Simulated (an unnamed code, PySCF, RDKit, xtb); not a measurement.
# CHBCuSe+: from the formula to a structure, part 2 of 2

Task: start from the formula CHBCuSe+ (charge +1), draw up candidate structures, narrow them down in stages, and characterise the one that lies lowest at 600 K.

xtb, the unnamed code and PySCF; isolated molecules. The steps go on from the part before.

### 10 Last filter: a higher level

Each finalist gets a single point at CCSD(T)/def2-TZVP.

c897a, CCSD(T)/def2-TZVP:

input.yaml reads:

```yaml
crystal:
  periodic: [false, false, false]
  atoms:
    - {symbol: C, position_ang: [-1.621575, 0.656637, 0.277565]}
    - {symbol: B, position_ang: [-2.861538, 0.652719, 1.110750]}
    - {symbol: Cu, position_ang: [0.140780, 1.117572, -0.131135]}
    - {symbol: Se, position_ang: [-2.954212, -0.349433, -0.533161]}
    - {symbol: H, position_ang: [-3.520767, 0.941458, 2.048978]}
basis:
  gaussian:
    orbitals: def2-TZVP
total_charge: 1
correlation:
  method: ccsd_t
  frozen_orbitals: {B: 1, H: 0, Se: 9, Cu: 5, C: 1}
```

Run with:

```sh
$ dft run input.yaml --threads 2 --pin off --max-ram 4350MiB --events-out events.jsonl --progress --plain --runs-dir runs
```

Output (excerpt; [...] marks lines left out):

```text
Warning: RAYON_NUM_THREADS=2 ignored (pool sized by the plan → 2); use --threads N
Functional definition: HF
  name "HF"
[...]
1241 factors; integrals over basis functions are off by at most 1.1e-3 eV
[...]
mean field -111611.33705058 eV, -4101.6409837273 hartree, gradient 1.9e-6 eV, S^2 0.000000; 1 other end points of the search recorded, 0 dependent functions left out; unrestricted orbitals would lower it
16 core orbitals not correlated: weight in the atoms' cores, before any rotation towards them, 1.000 or more for the frozen orbitals, at most 0.000 for the correlated occupied ones
reference -111611.33705058 eV, -4101.6409837273 hartree; 21, 21 occupied and 124, 124 virtual orbitals, 1241 factors
second order -32.25823749 eV of doubles, -0.00000000 eV of singles
cycle   1  -27.25315937 eV  change     5.0e0 eV  update   2.5e-1
[...]
cycle  18  -29.49757522 eV  change   -2.3e-6 eV  update   6.6e-6
perturbative correction -1.18730457 eV, -0.0436326381 hartree
Total energy: -111642.02193037 eV, -4102.7686322606 hartree
```

Wall time 38 s (2 threads of Arm Neoverse V2, shared host); peak memory 1 GiB.

### 11 c398a at CCSD(T)/def2-TZVP

input.yaml reads:

```yaml
crystal:
  periodic: [false, false, false]
  atoms:
    - symbol: C
      position_ang: [1.113015, -0.293156, -1.371736]
    - symbol: B
      position_ang: [0.429938, 0.746966, -2.193788]
    - symbol: Cu
      position_ang: [-0.166238, 2.421203, -2.918175]
    - symbol: Se
      position_ang: [0.155047, -1.283274, -2.502427]
    - symbol: H
      position_ang: [1.785499, -0.597565, -0.568940]
basis:
  gaussian: {orbitals: def2-TZVP}
total_charge: 1
correlation: {method: ccsd_t, frozen_orbitals: {B: 1, H: 0, Se: 9, Cu: 5, C: 1}}
```

Run with:

```sh
$ dft run input.yaml --threads 2 --pin off --max-ram 4350MiB --events-out events.jsonl --progress --plain --runs-dir runs
```

Output (excerpt; [...] marks lines left out):

```text
Warning: RAYON_NUM_THREADS=2 ignored (pool sized by the plan → 2); use --threads N
Functional definition: HF
  name "HF"
[...]
1246 factors; integrals over basis functions are off by at most 7.0e-4 eV
[...]
mean field -111611.04531402 eV, -4101.6302626067 hartree, gradient 3.2e-6 eV, S^2 0.000000; 1 other end points of the search recorded, 0 dependent functions left out; unrestricted orbitals would lower it
[...]
16 core orbitals not correlated: weight in the atoms' cores, before any rotation towards them, 1.000 or more for the frozen orbitals, at most 0.000 for the correlated occupied ones
reference -111611.04531402 eV, -4101.6302626067 hartree; 21, 21 occupied and 124, 124 virtual orbitals, 1246 factors
second order -32.43744438 eV of doubles, -0.00000000 eV of singles
cycle   1  -27.35913421 eV  change     5.1e0 eV  update   2.6e-1
[...]
cycle  18  -29.63799602 eV  change   -4.7e-5 eV  update   7.5e-6
perturbative correction -1.21970696 eV, -0.0448234041 hartree
Total energy: -111641.90301700 eV, -4102.7642622751 hartree
```

Wall time 96 s (2 threads of Arm Neoverse V2, shared host); peak memory 1.5 GiB.

For c897a, c398a, c578 the log finds that unrestricted Hartree-Fock orbitals lie lower, a sign to watch the closed-shell reference there.

### 12 The ranking

Energies in kcal/mol from c897a; G adds the thermal terms to the CCSD(T)/def2-TZVP energy.

| label | SMILES | spin | PBE0-D3(BJ)/pcseg-1 | HF/def2-TZVP | MP2/def2-TZVP | CCSD(T)/def2-TZVP | G | share at equilibrium | T1 |
| --- | --- | --- | --- | --- | --- | --- | --- | --- | --- |
| c897a | [Cu][C]1[BH][Se]1 ‡ | singlet | 0.0 | 0.0 | 0.0 | 0.0 | 0.0 | 94.4 % | 0.024 |
| c398a | [Cu][B]1C=[Se+]1 | singlet | 2.5 | 6.7 | 2.6 | 2.7 | 3.4 | 5.6 % | 0.022 |
| c578 | [Cu][CH+]B=[Se] | singlet | 7.7 | 12.9 | 19.6 | 12.0 | 11.0 | < 0.1 % | 0.032 |
| c578t | [CH]1[B]2[Se][Cu]12 ‡ | triplet | 5.8 | 0.5 | 28.1 | 16.0 | 14.2 | < 0.1 % | 0.035 |

‡ marks the bonded skeleton alone, with all bonds drawn single: no Lewis structure was assigned that passes a check against the bond lengths.

Lowest found: c897a, `[Cu][C]1[BH][Se]1` ‡, a singlet of point group Cs. Bond lengths: C1–B2 1.494 Å, C1–Cu3 1.867 Å, C1–Se4 1.856 Å, B2–Se4 1.928 Å, B2–H5 1.182 Å. Angles: C1–B2–Se4 64.3°, B2–C1–Cu3 155.0°, B2–C1–Se4 69.3°, Cu3–C1–Se4 135.7°, C1–Se4–B2 46.5°, C1–B2–H5 154.8°, Se4–B2–H5 141.0°.

```xyz
5

C    -1.6216    0.6566    0.2776
B    -2.8615    0.6527    1.1107
Cu    0.1408    1.1176   -0.1311
Se   -2.9542   -0.3494   -0.5332
H    -3.5208    0.9415    2.0490
```

‡ marks the bonded skeleton alone, with all bonds drawn single: no Lewis structure was assigned that passes a check against the bond lengths.

### 13 Density, orbitals and dipole (PBE0/def2-TZVPD)

input.yaml reads:

```yaml
crystal:
  periodic: [false, false, false]
  atoms:
    - {symbol: C, position_ang: [-1.621575, 0.656637, 0.277565]}
    - {symbol: B, position_ang: [-2.861538, 0.652719, 1.110750]}
    - {symbol: Cu, position_ang: [0.140780, 1.117572, -0.131135]}
    - {symbol: Se, position_ang: [-2.954212, -0.349433, -0.533161]}
    - {symbol: H, position_ang: [-3.520767, 0.941458, 2.048978]}
basis:
  gaussian:
    orbitals: def2-TZVPD
total_charge: 1
hamiltonian:
  xc: {name: PBE0}
output:
  forces: true
  orbitals: {seedname: orbitals}
```

Run with:

```sh
$ dft run input.yaml --threads 2 --pin off --max-ram 4350MiB --events-out events.jsonl --progress --plain --runs-dir runs
```

Output (excerpt; [...] marks lines left out):

```text
Warning: RAYON_NUM_THREADS=2 ignored (pool sized by the plan → 2); use --threads N
Functional definition: PBE0
  name "PBE0"
[...]
1391 factors; their error is unknown
[...]
mean field -111695.29258250 eV, -4104.7262926185 hartree, gradient 5.4e-5 eV, S^2 0.000000; 0 other end points of the search recorded, 0 dependent functions left out
[...]
reference -111695.29262048 eV, -4104.7262940141 hartree; 37, 37 occupied and 151, 151 virtual orbitals, 1391 factors
Total energy: -111695.29262048 eV, -4104.7262940141 hartree
Atom 0 at    -1.621575     0.656637     0.277565 Å, force    -0.300070    -0.198749    -0.135228 eV/Å
Atom 1 at    -2.861538     0.652719     1.110750 Å, force    -0.052863    -0.015544     0.009334 eV/Å
Atom 2 at     0.140780     1.117572    -0.131135 Å, force     0.000419     0.004489     0.007360 eV/Å
Atom 3 at    -2.954212    -0.349433    -0.533161 Å, force     0.258336     0.244626     0.241626 eV/Å
Atom 4 at    -3.520767     0.941458     2.048978 Å, force     0.094178    -0.034822    -0.123092 eV/Å
Dipole moment:     0.418736     0.204161     0.064070 e Å
```

Wall time 7.5 s (2 threads of Arm Neoverse V2, shared host); peak memory 0.58 GiB.

### 14 Frequencies after a tight-binding relaxation (GFN2-xTB)

start.xyz reads:

```xyz
5
c897a
C     -1.621575     0.656637     0.277565
B     -2.861538     0.652719     1.110750
Cu     0.140780     1.117572    -0.131135
Se    -2.954212    -0.349433    -0.533161
H     -3.520767     0.941458     2.048978
```

Run with:

```sh
$ xtb start.xyz --gfn 2 --ohess tight --chrg 1
```

Output (excerpt; [...] marks lines left out):

```text
* xtb version 6.7.1
[...]
          :  # basis functions                  29          :
[...]
          :  # electrons                        24          :
[...]
          :  Hamiltonian                  GFN2-xTB          :
[...]
          :  net charge                          1          :
          :  unpaired electrons                  0          :
[...]
   *** convergence criteria satisfied after 15 iterations ***
[...]
   *** GEOMETRY OPTIMIZATION CONVERGED AFTER 9 ITERATIONS ***
[...]
   *** convergence criteria satisfied after 3 iterations ***
[...]
         ::                     SUMMARY                     ::
         :::::::::::::::::::::::::::::::::::::::::::::::::::::
         :: total energy             -10.429367048535 Eh    ::
         :: gradient norm              0.000026761043 Eh/a0 ::
         :: HOMO-LUMO gap              1.190794455575 eV    ::
         ::.................................................::
         :: SCC energy               -10.491763422038 Eh    ::
         :: -> isotropic ES            0.103631654661 Eh    ::
         :: -> anisotropic ES         -0.005734749180 Eh    ::
         :: -> anisotropic XC         -0.005229039274 Eh    ::
         :: -> dispersion             -0.003115601442 Eh    ::
         :: repulsion energy           0.062396373503 Eh    ::
         :: add. restraining           0.000000000000 Eh    ::
         :: total charge               1.000000000000 e     ::
         :::::::::::::::::::::::::::::::::::::::::::::::::::::
[...]
        12        2.0000           -0.5557033             -15.1215 (HOMO)
        13                         -0.5119425             -13.9307 (LUMO)
[...]
     #   Z          covCN         q      C6AA      α(0)
     1   6          2.741    -0.172    32.440     9.326
     2   5          2.754     0.207    18.229     7.145
     3  29          0.860     0.479   143.449    27.388
     4  34          1.884     0.456   221.052    25.907
     5   1          0.945     0.030     2.588     2.515
[...]
          | TOTAL ENERGY              -10.429367048534 Eh   |
          | TOTAL ENTHALPY            -10.406529005017 Eh   |
          | TOTAL FREE ENERGY         -10.442954199684 Eh   |
          | GRADIENT NORM               0.000026644836 Eh/α |
[...]
```

### 15 Electronic excitations (TD-PBE0/def2-SVPD)

An in-house driver calls PySCF's response routines at TD-PBE0/def2-SVPD; it has no typed input.

Output:

```text
coarse grid: 27608 points
cycle   1  E = -4101.6357777699  dE =  1.924e+00  |g| = 3.966e+00  |ddm| = 4.066e+00
cycle   2  E = -4091.7169890663  dE =  9.919e+00  |g| = 4.786e+00  |ddm| = 4.282e+01
cycle   3  E = -4069.0491934913  dE =  2.267e+01  |g| = 9.685e+00  |ddm| = 4.298e+01
cycle   4  E = -4072.2461502331  dE = -3.197e+00  |g| = 8.224e+00  |ddm| = 1.579e+00
cycle   5  E = -4075.7273227915  dE = -3.481e+00  |g| = 8.376e+00  |ddm| = 1.404e+00
cycle   6  E = -4077.1563068087  dE = -1.429e+00  |g| = 8.986e+00  |ddm| = 5.001e-01
cycle   7  E = -4087.9426687533  dE = -1.079e+01  |g| = 8.802e+00  |ddm| = 3.403e+00
cycle   8  E = -4088.4014648556  dE = -4.588e-01  |g| = 8.398e+00  |ddm| = 4.064e-01
cycle   9  E = -4089.3428811171  dE = -9.414e-01  |g| = 8.040e+00  |ddm| = 4.064e-01
cycle  10  E = -4102.3543991039  dE = -1.301e+01  |g| = 1.990e+00  |ddm| = 4.566e+00
cycle  11  E = -4096.6173406561  dE =  5.737e+00  |g| = 4.005e+00  |ddm| = 1.059e+01
cycle  12  E = -4103.9624430544  dE = -7.345e+00  |g| = 9.804e-01  |ddm| = 9.938e+00
cycle  13  E = -4104.0024546974  dE = -4.001e-02  |g| = 5.584e-01  |ddm| = 1.276e+00
cycle  14  E = -4104.0920411946  dE = -8.959e-02  |g| = 4.039e-01  |ddm| = 9.346e-01
cycle  15  E = -4104.1160395652  dE = -2.400e-02  |g| = 2.655e-01  |ddm| = 5.241e-01
cycle  16  E = -4104.1347591092  dE = -1.872e-02  |g| = 4.957e-02  |ddm| = 3.784e-01
cycle  17  E = -4104.1354744332  dE = -7.153e-04  |g| = 1.676e-02  |ddm| = 8.370e-02
cycle  18  E = -4104.1355365196  dE = -6.209e-05  |g| = 7.259e-03  |ddm| = 3.192e-02
cycle  19  E = -4104.1355475342  dE = -1.101e-05  |g| = 1.314e-03  |ddm| = 9.889e-03
cycle  20  E = -4104.1355483994  dE = -8.652e-07  |g| = 4.641e-04  |ddm| = 4.045e-03
final grid: 53904 points
cycle  21  E = -4104.1355290509  dE =  5.205e-08  |g| = 8.429e-04  |ddm| = 1.784e-03
cycle  22  E = -4104.1355282451  dE =  8.059e-07  |g| = 2.264e-03  |ddm| = 3.074e-03
cycle  23  E = -4104.1355291970  dE = -9.519e-07  |g| = 6.412e-05  |ddm| = 2.201e-03
cycle  24  E = -4104.1355291978  dE = -7.976e-10  |g| = 5.278e-05  |ddm| = 1.390e-04
cycle  25  E = -4104.1355291986  dE = -7.549e-10  |g| = 1.710e-05  |ddm| = 6.581e-05
converged SCF energy = -4104.1355291986

Static polarisability (au): isotropic 58.940, principal 39.486 56.745 80.588

Singlet excitations
state   eV       nm        f      main configurations
  1   1.9812    625.8   0.00174   H->L 0.99
  2   3.0847    401.9   0.00013   H-1->L 0.98
  3   3.4466    359.7   0.00055   H-3->L 0.91
  4   3.4492    359.5   0.00046   H-4->L 0.98
  5   3.6297    341.6   0.00059   H-5->L 0.98
  6   3.8466    322.3   0.07485   H->L+1 0.81, H-5->L+1 0.12
  7   4.0318    307.5   0.02296   H-2->L 0.79
  8   4.4008    281.7   0.00557   H-1->L+1 0.88

Triplet excitations (Tamm-Dancoff, eV): 1.5213 2.6711 2.8261
```

The roots found:

| excited state | energy (eV) | strength |
| --- | --- | --- |
| 1 | 1.981 | 0.0017 |
| 2 | 3.085 | 0.0001 |
| 3 | 3.447 | 0.0006 |
| 4 | 3.449 | 0.0005 |
| 5 | 3.630 | 0.0006 |
| 6 | 3.847 | 0.0748 |
| 7 | 4.032 | 0.0230 |
| 8 | 4.401 | 0.0056 |

### 16 NMR shieldings (GIAO PBE0/pcSseg-1)

An in-house driver calls PySCF's response routines at GIAO PBE0/pcSseg-1; it has no typed input.

Output:

```text
coarse grid: 27608 points
cycle   1  E = -4098.4608899447  dE =  5.066e+00  |g| = 6.940e+00  |ddm| = 3.383e+00
cycle   2  E = -4068.0168774137  dE =  3.044e+01  |g| = 1.461e+01  |ddm| = 1.330e+01
cycle   3  E = -4102.3684667912  dE = -3.435e+01  |g| = 4.913e+00  |ddm| = 1.187e+01
cycle   4  E = -4098.0475164003  dE =  4.321e+00  |g| = 4.077e+00  |ddm| = 4.293e+00
cycle   5  E = -4104.1053482784  dE = -6.058e+00  |g| = 1.143e+00  |ddm| = 4.252e+00
cycle   6  E = -4104.1076931238  dE = -2.345e-03  |g| = 7.419e-01  |ddm| = 1.201e+00
cycle   7  E = -4104.2539386262  dE = -1.462e-01  |g| = 2.643e-01  |ddm| = 7.731e-01
cycle   8  E = -4104.2638743357  dE = -9.936e-03  |g| = 5.888e-02  |ddm| = 1.453e-01
cycle   9  E = -4104.2645625604  dE = -6.882e-04  |g| = 1.516e-02  |ddm| = 5.572e-02
cycle  10  E = -4104.2646026397  dE = -4.008e-05  |g| = 7.353e-03  |ddm| = 1.844e-02
cycle  11  E = -4104.2646148190  dE = -1.218e-05  |g| = 2.250e-03  |ddm| = 6.476e-03
cycle  12  E = -4104.2646154779  dE = -6.589e-07  |g| = 4.477e-04  |ddm| = 1.954e-03
final grid: 53904 points
cycle  13  E = -4104.2646182073  dE =  4.145e-08  |g| = 9.931e-04  |ddm| = 6.912e-04
cycle  14  E = -4104.2646176047  dE =  6.026e-07  |g| = 2.904e-03  |ddm| = 1.414e-03
cycle  15  E = -4104.2646182920  dE = -6.872e-07  |g| = 1.067e-04  |ddm| = 1.061e-03
cycle  16  E = -4104.2646182951  dE = -3.137e-09  |g| = 4.888e-05  |ddm| = 1.391e-04
cycle  17  E = -4104.2646182957  dE = -5.848e-10  |g| = 1.562e-05  |ddm| = 4.597e-05
converged SCF energy = -4104.2646182957

GIAO shielding tensors (ppm)
atom      isotropic    diamagn.    paramagn.     s11        s22        s33       span
  0 C     -243.871     246.342    -490.213   -565.038   -380.760    214.185    779.222
  1 B       36.600     199.215    -162.615    -55.203     31.199    133.803    189.005
  2 Cu    1280.634    2403.972   -1123.338    960.740   1085.600   1795.561    834.821
  3 Se    -872.046    2999.377   -3871.423  -3492.548  -2362.578   3238.987   6731.535
  4 H       22.078      26.199      -4.121     15.209     22.971     28.055     12.845
```

Isotropic shieldings (absolute, not shifts; non-relativistic, which misses 10 ppm and more beside bromine and heavier atoms):

| atoms | shielding (ppm) |
| --- | --- |
| C1 | -243.9 |
| B2 | 36.6 |
| Cu3 | 1280.6 |
| Se4 | -872.0 |
| H5 | 22.08 |

### 17 One electron fewer at the same geometry (PBE0/def2-TZVPD)

input.yaml: that of step 13 with these lines changed.

```diff
@@ -11,7 +11,7 @@
     orbitals: def2-TZVPD
-total_charge: 1
+magnetization:
+  spin_polarized: true
+  initial_magnetization: 1
+total_charge: 2
 hamiltonian:
   xc: {name: PBE0}
-output:
-  forces: true
-  orbitals: {seedname: orbitals}
```

Run with:

```sh
$ dft run input.yaml --threads 2 --pin off --max-ram 4350MiB --events-out events.jsonl --progress --plain --runs-dir runs
```

Output:

```text
Warning: RAYON_NUM_THREADS=2 ignored (pool sized by the plan → 2); use --threads N
Functional definition: PBE0
  name "PBE0"
  parameter a = 0.25
  parameter kappa = 0.804
  parameter beta = 0.06672455060314922
  exchange = (1 - a)*pbe_x(kappa = kappa, mu = beta*pi^2/3) + a*exact_x
  correlation = pbe_c(beta = beta)
1391 factors; their error is unknown
mean field evaluation 1: about -111618.8119 eV, gradient 1.6e2 eV
mean field evaluation 2: about -110024.7536 eV, gradient 4.7e2 eV
mean field evaluation 4: about -111667.6538 eV, gradient 6.5e1 eV
mean field evaluation 8: about -111680.1311 eV, gradient 7.3e0 eV
mean field evaluation 16: about -111680.7063 eV, gradient 2.2e-2 eV
mean field evaluation 32: about -111680.4683 eV, gradient 1.7e0 eV
mean field -111680.70636389 eV, -4104.1902589712 hartree, gradient 6.6e-5 eV, S^2 0.753231; 6 other end points of the search recorded, 0 dependent functions left out
reference -111680.70640592 eV, -4104.1902605158 hartree; 37, 36 occupied and 151, 152 virtual orbitals, 1391 factors
Total energy: -111680.70640592 eV, -4104.1902605158 hartree
```

Run time: 21 s. Hardware: 2 threads of Arm Neoverse V2, shared host; peak memory 0.78 GiB.

Difference from the parent: 14.59 eV.

### 18 One electron more at the same geometry (PBE0/def2-TZVPD)

input.yaml: that of step 17 with these lines changed.

```diff
@@ -9,9 +9,5 @@
 basis:
-  gaussian:
-    orbitals: def2-TZVPD
-magnetization:
-  spin_polarized: true
-  initial_magnetization: 1
-total_charge: 2
-hamiltonian:
-  xc: {name: PBE0}
+  gaussian: {orbitals: def2-TZVPD}
+magnetization: {spin_polarized: true, initial_magnetization: 1}
+hamiltonian: {xc: {name: PBE0}}
+scf: {lower_state_search: "off"}
```

Run with:

```sh
$ dft run input.yaml --threads 2 --pin off --max-ram 4350MiB --events-out events.jsonl --progress --plain --runs-dir runs
```

Output (excerpt; [...] marks lines left out):

```text
Warning: RAYON_NUM_THREADS=2 ignored (pool sized by the plan → 2); use --threads N
Functional definition: PBE0
  name "PBE0"
[...]
1391 factors; their error is unknown
[...]
mean field -111702.12420731 eV, -4104.9773501993 hartree, gradient 3.2e-6 eV, S^2 0.759552; 0 other end points of the search recorded, 0 dependent functions left out
reference -111702.12425302 eV, -4104.9773518792 hartree; 38, 37 occupied and 150, 151 virtual orbitals, 1391 factors
Total energy: -111702.12425302 eV, -4104.9773518792 hartree
Checks for a lower state left out: stability, starts, cluster_reference, orbital_swaps, neighbouring_geometries, increment
```

Wall time 7.8 s (2 threads of Arm Neoverse V2, shared host); peak memory 0.69 GiB.

Parent less the species with the added electron: 6.83 eV.

### 19 The triplet at the same geometry (PBE0/def2-TZVPD)

input.yaml reads:

```yaml
basis:
  gaussian: {orbitals: def2-TZVPD}
crystal:
  periodic: [false, false, false]
  atoms:
    - symbol: C
      position_ang: [-1.621575, 0.656637, 0.277565]
    - symbol: B
      position_ang: [-2.861538, 0.652719, 1.110750]
    - symbol: Cu
      position_ang: [0.140780, 1.117572, -0.131135]
    - symbol: Se
      position_ang: [-2.954212, -0.349433, -0.533161]
    - symbol: H
      position_ang: [-3.520767, 0.941458, 2.048978]
total_charge: 1
magnetization: {spin_polarized: true, initial_magnetization: 2}
hamiltonian: {xc: pbe0}
```

Run with:

```sh
$ dft run input.yaml --threads 2 --pin off --max-ram 4350MiB --events-out events.jsonl --progress --plain --runs-dir runs
```

Output:

```text
Warning: RAYON_NUM_THREADS=2 ignored (pool sized by the plan → 2); use --threads N
Functional definition: PBE0
  name "PBE0"
  parameter a = 0.25
  parameter kappa = 0.804
  parameter beta = 0.06672455060314922
  exchange = (1 - a)*pbe_x(kappa = kappa, mu = beta*pi^2/3) + a*exact_x
  correlation = pbe_c(beta = beta)
1391 factors; their error is unknown
mean field evaluation 1: about -111661.0660 eV, gradient 1.1e2 eV
mean field evaluation 2: about -110313.9597 eV, gradient 4.2e2 eV
mean field evaluation 4: about -111682.9172 eV, gradient 6.2e1 eV
mean field evaluation 8: about -111693.2464 eV, gradient 1.6e0 eV
mean field evaluation 16: about -111693.6622 eV, gradient 3.6e-2 eV
mean field evaluation 32: about -111693.5123 eV, gradient 1.7e0 eV
mean field -111693.66221680 eV, -4104.6663777838 hartree, gradient 5.0e-5 eV, S^2 2.014679; 4 other end points of the search recorded, 0 dependent functions left out
reference -111693.66225972 eV, -4104.6663793612 hartree; 38, 36 occupied and 150, 152 virtual orbitals, 1391 factors
Total energy: -111693.66225972 eV, -4104.6663793612 hartree
```

Wall time 16 s (2 threads of Arm Neoverse V2, shared host); peak memory 0.78 GiB.

It lies 1.63 eV above the singlet.

### 20 What came out

The summary covers parts 1 to 2.

| quantity | value |
| --- | --- |
| lowest structure found | [Cu][C]1[BH][Se]1 ‡, singlet, Cs |
| next finalist | [Cu][B]1C=[Se+]1, singlet, 3.4 kcal/mol higher in G |
| share at equilibrium, among the finalists | 94.4 % |
| funnel | 58 starts, 18 minima at GFN2-xTB, 9 screening runs, 1 rescued, 5 relaxed, 4 ranked |
| harmonic wavenumbers, lowest and highest (PBE0-D3(BJ)/pcseg-1) | 137 and 2847 cm⁻¹ |
| rotational constants, same geometry | 0.3926, 0.03934, 0.03576 cm⁻¹ |
| HOMO energy (PBE0/def2-TZVPD) | -12.45 eV |
| LUMO energy (PBE0/def2-TZVPD) | -8.79 eV |
| HOMO–LUMO gap (PBE0/def2-TZVPD) | 3.66 eV |
| lowest excitation (TD-PBE0/def2-SVPD) | 1.98 eV (f = 0.002) |
| lowest triplet excitation, same level, Tamm-Dancoff | 1.52 eV |
| vertical ionisation energy | 14.59 eV |
| vertical recombination energy (electron added) | 6.83 eV |
| vertical triplet less singlet | +1.63 eV |

**Reading.** The lowest structure found is `[Cu][C]1[BH][Se]1` ‡. The margin, 3.4 kcal/mol, is modest. PBE0-D3(BJ)/pcseg-1, HF/def2-TZVP and MP2/def2-TZVP already put its bonding pattern lowest among the structures in one piece. A large T1 diagnostic among the finalists warns that one reference determinant may not suffice. It concerns: the winner; the finalist [Cu][B]1C=[Se+]1 (singlet); the finalist [Cu][CH+]B=[Se] (singlet). Lowest found is not proven lowest: the search is finite, and each finalist counts with one conformer.

‡ marks the bonded skeleton alone, with all bonds drawn single: no Lewis structure was assigned that passes a check against the bond lengths.
